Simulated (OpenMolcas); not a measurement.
**SiHCl2OF (SMILES O[Si](F)(Cl)Cl): a chain of runs**

Wanted: a single-point energy (HF/ANO-RCC-MB), then a single-point energy (CASSCF(2,2)/ANO-RCC-VDZP), then the energy along one coordinate (CASPT2(2,2)/ANO-RCC-VDZP), then an energy scan (SC-NEVPT2(2,2)/ANO-RCC-VDZP), then the energy along one coordinate (MC-PDFT[tPBE](2,2)/ANO-RCC-VDZP) of SiHCl2OF. 

Program for the calculation: OpenMolcas 26.06.

## 1. Starting point

SiHCl2OF: 6 atoms, total charge 0, spin state singlet. As SMILES, `O[Si](F)(Cl)Cl`. The coordinates come from a PBE0-D4/def2-TZVP relaxation. This is one conformer, not always the lowest.

Bond lengths: O1–Si2 1.612 Å, Si2–F3 1.579 Å, Si2–Cl4 2.026 Å, Si2–Cl5 2.011 Å, O1–H6 0.959 Å. Angles: O1–Si2–F3 111.1°, O1–Si2–Cl4 111.7°, O1–Si2–Cl5 107.8°, F3–Si2–Cl4 106.6°, F3–Si2–Cl5 108.3°, Cl4–Si2–Cl5 111.3°, Si2–O1–H6 118.9°.

## 2. The energy at HF/ANO-RCC-MB (DKH2) (run 1)

struct.xyz

```xyz
6

O     -0.507700     0.453700     1.122500
Si     0.219500     0.013400    -0.247400
F      1.583200    -0.726700     0.044400
Cl    -0.921300    -1.272900    -1.319600
Cl     0.618000     1.683900    -1.294500
H     -0.949600    -0.215500     1.648500
```

step1.inp

```
* Cl2FHOSi Hartree-Fock
&GATEWAY
Coord
struct.xyz
Basis
ANO-RCC-MB
Group
NoSym
&SEWARD
&SCF
PrOrbitals
0
&LOCALISATION
Occupied
Freeze
Pipek-Mezey
&LOCALISATION
FileOrb
$Project.LocOrb
Virtual
Pipek-Mezey
```

Started as:

```sh
$ export MOLCAS_MEM=1860
$ pymolcas step1.inp > step1.log
```

Standard output:

```text
--- Start Module: gateway ---
[...]
--- Stop Module: gateway /rc=_RC_ALL_IS_WELL_ ---
[...]
      Basis functions           38
[...]
       Convergence after   9 Iterations
[...]
::    Total SCF energy                              -1386.2779674237
[...]
      Total spin, S                                     0.0000000000
[...]
      Total electronic charge=   66.000000
      Total            charge=   -0.000000
[...]
      Dipole Moment (debye):
      Origin of the operator (angstrom)=    0.1235    0.0596   -0.5815
                   X= -1.1120E+00               Y= -1.0718E+00               Z=  1.7411E+00           Total=  2.3274E+00
      Quadrupole Moment (debye*angstrom):
[...]
--- Start Module: localisation ---
[...]
--- Stop Module: localisation /rc=_RC_ALL_IS_WELL_ ---
--- Start Module: localisation ---
[...]
--- Stop Module: localisation /rc=_RC_ALL_IS_WELL_ ---
[...]
```

Wall time 6.9 s (1 thread of Intel Xeon Platinum 8259CL at 2.50GHz (Skylake/Cascade Lake), shared host); peak memory 0.38 GiB.

## 3. The energy at CASSCF(2,2)/ANO-RCC-VDZP (DKH2, RICD fitting) (run 2)

struct.xyz is that of step 2.

step2.inp

```
* Cl2FHOSi CASSCF
&gateway
coord=struct.xyz
basis=ANO-RCC-MB
group=NoSym
&seward
&rasscf
fileorb=$CurrDir/step1.LocOrb
alter=2
1 22 33
1 34 38
spin=1
nactel=2 0 0
inactive=32
ras2=2
orblisting=Nothing
>>> COPY $Project.RunFile RUNFIL1
>>> COPY $Project.RasOrb INPORB
&gateway
coord=struct.xyz
basis=ANO-RCC-VDZP
group=NoSym
ricd
&seward
>>> COPY $Project.RunFile RUNFIL2
&expbas
&rasscf
fileorb=$Project.ExpOrb
spin=1
nactel=2 0 0
inactive=32
ras2=2
orblisting=Nothing
orbappear=Compact
```

Started as:

```sh
$ export MOLCAS_MEM=1860
$ pymolcas step2.inp > step2.log
```

Standard output:

```text
--- Start Module: gateway ---
[...]
--- Stop Module: gateway /rc=_RC_ALL_IS_WELL_ ---
[...]
      Basis functions           38
[...]
      Number of active orbitals                  2
[...]
      Spin quantum number                      0.0
[...]
      Active orbitals                            2
[...]
      Number of CSFs                             3
[...]
      Number of root(s) required                 1
[...]
      Convergence after 11 iterations
[...]
      printout of CI-coefficients larger than  0.05 for root  1
      energy=   -1386.295565
      conf/sym  11     Coeff  Weight
             1  20   0.99514 0.99030
             3  02  -0.09849 0.00970
      Natural orbitals and occupation numbers for root  1
      sym 1:   1.980600   0.019400
      ************************************************************************************************************************
      *                                                    Final results                                                     *
[...]
::    RASSCF root number  1 Total energy:  -1386.29556477
[...]
      Basis functions           87
[...]
--- Start Module: expbas ---
[...]
--- Stop Module: expbas /rc=_RC_ALL_IS_WELL_ ---
--- Start Module: rasscf ---
[...]
      Convergence after 16 iterations
[...]
      Natural orbitals and occupation numbers for root  1
      sym 1:   1.982707   0.017293
      ************************************************************************************************************************
      *                                                    Final results                                                     *
[...]
::    RASSCF root number  1 Total energy:  -1386.73487351
[...]
      Total electronic charge=   66.000000
      Total            charge=   -0.000000
[...]
      Dipole Moment (debye):
      Origin of the operator (angstrom)=    0.1235    0.0596   -0.5815
                   X= -1.3544E+00               Y= -6.6092E-01               Z=  8.9859E-01           Total=  1.7546E+00
      Quadrupole Moment (debye*angstrom):
[...]
--- Stop Module: rasscf /rc=_RC_ALL_IS_WELL_ ---
[...]
```

Wall time 20 s (1 thread of Intel Xeon Platinum 8259CL at 2.50GHz (Skylake/Cascade Lake), shared host); peak memory 0.38 GiB.

## 4. The energy along one coordinate at CASPT2(2,2)/ANO-RCC-VDZP (DKH2, RICD fitting, ipea shift 0.25 Eh, pt2 variant SS) (run 3)

step3.input

```
>>> COPY $CurrDir/step2.RasOrb $Project.RasOrb
>>> ForEach K in (1, 2, 3, 4, 5, 6, 7, 8, 9)

&GATEWAY
  Coord=$CurrDir/point$K.xyz
  Basis=ANO-RCC-VDZP
  Group=NoSym
  RICD

&SEWARD

&RASSCF
  FileOrb=$Project.RasOrb
  Spin=1
  Nactel=2 0 0
  Inactive=32
  Ras2=2
  OrbListing=Nothing
  OrbAppear=Compact

&CASPT2
  Imaginary=0.2
  Frozen=17
>>> EndDo
```

Started as:

```sh
$ export MOLCAS_MEM=1860
$ pymolcas step3.input > step3.log
```

Standard output:

```text
[...]
      Basis functions           87
[...]
      Number of active orbitals                  2
[...]
      Spin quantum number                      0.0
[...]
      Active orbitals                            2
[...]
      Number of CSFs                             3
[...]
      Number of root(s) required                 1
[...]
      Convergence after 14 iterations
[...]
      printout of CI-coefficients larger than  0.05 for root  1
      energy=   -1386.722613
      conf/sym  11     Coeff  Weight
             1  20   0.99705 0.99412
             3  02  -0.07670 0.00588
      Natural orbitals and occupation numbers for root  1
      sym 1:   1.988235   0.011765
      ************************************************************************************************************************
      *                                                    Final results                                                     *
[...]
::    RASSCF root number  1 Total energy:  -1386.72261314
[...]
      E2 (Variational):          -0.7348229871
[...]
::    CASPT2 Root  1     Total energy:  -1387.45743612
[...]
      Convergence after 14 iterations
[...]
      Natural orbitals and occupation numbers for root  1
      sym 1:   1.982711   0.017289
      ************************************************************************************************************************
      *                                                    Final results                                                     *
[...]
      Convergence after 17 iterations
[...]
      Natural orbitals and occupation numbers for root  1
      sym 1:   1.831180   0.168820
      ************************************************************************************************************************
      *                                                    Final results                                                     *
[...]
      Convergence after 13 iterations
[...]
      Natural orbitals and occupation numbers for root  1
      sym 1:   1.652604   0.347396
      ************************************************************************************************************************
      *                                                    Final results                                                     *
[...]
      Convergence after 18 iterations
[...]
      Natural orbitals and occupation numbers for root  1
      sym 1:   1.385086   0.614914
      ************************************************************************************************************************
      *                                                    Final results                                                     *
[...]
::    RASSCF root number  1 Total energy:  -1386.56544902
[...]
::    CASPT2 Root  1     Total energy:  -1387.27952398
[...]
      Convergence after 18 iterations
[...]
      Natural orbitals and occupation numbers for root  1
      sym 1:   1.149624   0.850376
      ************************************************************************************************************************
      *                                                    Final results                                                     *
[...]
::    RASSCF root number  1 Total energy:  -1386.55960264
[...]
      Dipole Moment (debye):
      Origin of the operator (angstrom)=    1.0006    1.3878   -1.6255
                   X= -4.9820E-01               Y=  2.4897E-01               Z= -5.2120E-01           Total=  7.6278E-01
      Quadrupole Moment (debye*angstrom):
[...]
      E2 (Variational):          -0.7101301457
      Total energy:           -1387.2697327891
[...]
      Reference weight:           0.80593
[...]
::    CASPT2 Root  1     Total energy:  -1387.26973279
[...]
```

Wall time 2.3 min (1 thread of Intel Xeon Platinum 8259CL at 2.50GHz (Skylake/Cascade Lake), shared host); peak memory 0.086 GiB.

The scan, from its lowest point:

| H6–O1 (Å) | energy (kJ/mol) |
| --- | --- |
| 0.863 | 35.3 |
| 0.959 | 0.0 |
| 1.055 | 15.8 |
| 1.199 | 83.0 |
| 1.391 | 195.7 |
| 1.630 | 324.1 |
| 1.918 | 433.3 |
| 2.302 | 502.4 |
| 2.877 | 528.1 |

## 5. An energy scan at SC-NEVPT2(2,2)/ANO-RCC-VDZP (DKH2, RICD fitting, pt2 variant SC-NEVPT2) (run 4)

step4.inp

```
>>> COPY $CurrDir/step2.RasOrb $Project.RasOrb
>>> ForEach K in (1, 2, 3, 4, 5, 6, 7, 8, 9)
&GATEWAY
COORD
$CurrDir/point$K.xyz
BASIS
ANO-RCC-VDZP
GROUP
NoSym
RICD
&SEWARD
&RASSCF
FILEORB
$Project.RasOrb
SPIN
1
NACTEL
2 0 0
INACTIVE
32
RAS2
2
ORBLISTING
Nothing
ORBAPPEAR
Compact
&CASPT2
SC-NEVPT2
FROZEN
17
>>> EndDo
```

Started as:

```sh
$ export MOLCAS_MEM=1860
$ pymolcas step4.inp > step4.log
```

Standard output:

```text
--- Start Module: gateway ---
[...]
--- Stop Module: gateway /rc=_RC_ALL_IS_WELL_ ---
[...]
      Basis functions           87
[...]
      Number of active orbitals                  2
[...]
      Spin quantum number                      0.0
[...]
      Active orbitals                            2
[...]
      Number of CSFs                             3
[...]
      Number of root(s) required                 1
[...]
      Convergence after 14 iterations
[...]
      printout of CI-coefficients larger than  0.05 for root  1
      energy=   -1386.722613
      conf/sym  11     Coeff  Weight
             1  20   0.99705 0.99412
             3  02  -0.07670 0.00588
      Natural orbitals and occupation numbers for root  1
      sym 1:   1.988235   0.011765
      ************************************************************************************************************************
      *                                                    Final results                                                     *
[...]
::    RASSCF root number  1 Total energy:  -1386.72261314
[...]
      E2 (Variational):          -0.7337428660
[...]
::    SC-NEVPT2 Root  1     Total energy:  -1387.45627939
[...]
      Convergence after 14 iterations
[...]
      Natural orbitals and occupation numbers for root  1
      sym 1:   1.982711   0.017289
      ************************************************************************************************************************
      *                                                    Final results                                                     *
[...]
      Convergence after 17 iterations
[...]
      Natural orbitals and occupation numbers for root  1
      sym 1:   1.831180   0.168820
      ************************************************************************************************************************
      *                                                    Final results                                                     *
[...]
      Convergence after 13 iterations
[...]
      Natural orbitals and occupation numbers for root  1
      sym 1:   1.652604   0.347396
      ************************************************************************************************************************
      *                                                    Final results                                                     *
[...]
      Convergence after 18 iterations
[...]
      Natural orbitals and occupation numbers for root  1
      sym 1:   1.385086   0.614914
      ************************************************************************************************************************
      *                                                    Final results                                                     *
[...]
::    RASSCF root number  1 Total energy:  -1386.56544902
[...]
::    SC-NEVPT2 Root  1     Total energy:  -1387.27512738
[...]
--- Start Module: rasscf ---
[...]
      Convergence after 18 iterations
[...]
      Natural orbitals and occupation numbers for root  1
      sym 1:   1.149624   0.850376
      ************************************************************************************************************************
      *                                                    Final results                                                     *
[...]
::    RASSCF root number  1 Total energy:  -1386.55960264
[...]
      Total electronic charge=   66.000000
      Total            charge=   -0.000000
[...]
--- Stop Module: rasscf /rc=_RC_ALL_IS_WELL_ ---
[...]
      E2 (Variational):          -0.7059181252
      Total energy:           -1387.2655207686
[...]
      Reference weight:           0.80598
[...]
::    SC-NEVPT2 Root  1     Total energy:  -1387.26552077
[...]
```

It took 1.9 min on 1 thread of Intel Xeon Platinum 8259CL at 2.50GHz (Skylake/Cascade Lake), shared host; peak memory 0.086 GiB.

The scan, from its lowest point:

| H6–O1 (Å) | energy (kJ/mol) |
| --- | --- |
| 0.863 | 38.1 |
| 0.959 | 0.0 |
| 1.055 | 13.2 |
| 1.199 | 78.0 |
| 1.391 | 191.2 |
| 1.630 | 325.1 |
| 1.918 | 441.9 |
| 2.302 | 513.7 |
| 2.877 | 539.0 |

## 6. The energy along one coordinate at MC-PDFT[tPBE](2,2)/ANO-RCC-VDZP (DKH2, RICD fitting) (run 5)

step5.inp

```
>>> COPY $CurrDir/step2.RasOrb $Project.RasOrb
>>> ForEach K in (1, 2, 3, 4, 5, 6, 7, 8, 9)
&GATEWAY
COORD
$CurrDir/point$K.xyz
BASIS
ANO-RCC-VDZP
GROUP
NoSym
RICD
&SEWARD
&RASSCF
FILEORB
$Project.RasOrb
SPIN
1
NACTEL
2 0 0
INACTIVE
32
RAS2
2
ORBLISTING
Nothing
ORBAPPEAR
Compact
&MCPDFT
KSDFT
T:PBE
>>> EndDo
```

Started as:

```sh
$ export MOLCAS_MEM=1860
$ pymolcas step5.inp > step5.log
```

Standard output:

```text
--- Start Module: gateway ---
[...]
--- Stop Module: gateway /rc=_RC_ALL_IS_WELL_ ---
[...]
      Basis functions           87
[...]
      Number of active orbitals                  2
[...]
      Spin quantum number                      0.0
[...]
      Active orbitals                            2
[...]
      Number of CSFs                             3
[...]
      Number of root(s) required                 1
[...]
      Convergence after 14 iterations
[...]
      printout of CI-coefficients larger than  0.05 for root  1
      energy=   -1386.722613
      conf/sym  11     Coeff  Weight
             1  20   0.99705 0.99412
             3  02  -0.07670 0.00588
      Natural orbitals and occupation numbers for root  1
      sym 1:   1.988235   0.011765
      ************************************************************************************************************************
      *                                                    Final results                                                     *
[...]
::    RASSCF root number  1 Total energy:  -1386.72261314
[...]
::    MCPDFT root number  1 Total energy:  -1388.75060109
[...]
      Convergence after 14 iterations
[...]
      Natural orbitals and occupation numbers for root  1
      sym 1:   1.982711   0.017289
      ************************************************************************************************************************
      *                                                    Final results                                                     *
[...]
      Convergence after 17 iterations
[...]
      Natural orbitals and occupation numbers for root  1
      sym 1:   1.831180   0.168820
      ************************************************************************************************************************
      *                                                    Final results                                                     *
[...]
      Convergence after 13 iterations
[...]
      Natural orbitals and occupation numbers for root  1
      sym 1:   1.652604   0.347396
      ************************************************************************************************************************
      *                                                    Final results                                                     *
[...]
      Convergence after 18 iterations
[...]
      Natural orbitals and occupation numbers for root  1
      sym 1:   1.385086   0.614914
      ************************************************************************************************************************
      *                                                    Final results                                                     *
[...]
::    RASSCF root number  1 Total energy:  -1386.56544902
[...]
::    MCPDFT root number  1 Total energy:  -1388.56476171
[...]
      Convergence after 18 iterations
[...]
      Natural orbitals and occupation numbers for root  1
      sym 1:   1.149624   0.850376
      ************************************************************************************************************************
      *                                                    Final results                                                     *
[...]
::    RASSCF root number  1 Total energy:  -1386.55960264
[...]
      Total electronic charge=   66.000000
      Total            charge=   -0.000000
[...]
      Dipole Moment (debye):
      Origin of the operator (angstrom)=    1.0006    1.3878   -1.6255
                   X= -4.9820E-01               Y=  2.4897E-01               Z= -5.2120E-01           Total=  7.6278E-01
      Quadrupole Moment (debye*angstrom):
[...]
::    MCPDFT root number  1 Total energy:  -1388.55365326
[...]
```

Wall time 1.9 min (1 thread of Intel Xeon Platinum 8259CL at 2.50GHz (Skylake/Cascade Lake), shared host); peak memory 0.086 GiB.

The scan, from its lowest point:

| H6–O1 (Å) | energy (kJ/mol) |
| --- | --- |
| 0.863 | 35.5 |
| 0.959 | 0.0 |
| 1.055 | 15.2 |
| 1.199 | 81.3 |
| 1.391 | 193.2 |
| 1.630 | 323.8 |
| 1.918 | 442.6 |
| 2.302 | 523.5 |
| 2.877 | 552.6 |

## 7. Results

```
                                                         quantity           value
                               run 1, HF/ANO-RCC-MB: total energy  -1386.27797 Eh
                              run 1, HF/ANO-RCC-MB: dipole moment          2.33 D
                                run 1, HF/ANO-RCC-MB: HOMO energy       -13.80 eV
                                run 1, HF/ANO-RCC-MB: LUMO energy         2.91 eV
                              run 1, HF/ANO-RCC-MB: HOMO–LUMO gap        16.70 eV
                    run 2, CASSCF(2,2)/ANO-RCC-VDZP: total energy  -1386.73487 Eh
  run 2, CASSCF(2,2)/ANO-RCC-VDZP: dipole moment (CASSCF density)          1.75 D
       run 3, CASPT2(2,2)/ANO-RCC-VDZP: lowest energy of the scan  -1387.47088 Eh
    run 4, SC-NEVPT2(2,2)/ANO-RCC-VDZP: lowest energy of the scan  -1387.47080 Eh
run 5, MC-PDFT[tPBE](2,2)/ANO-RCC-VDZP: lowest energy of the scan  -1388.76414 Eh
```
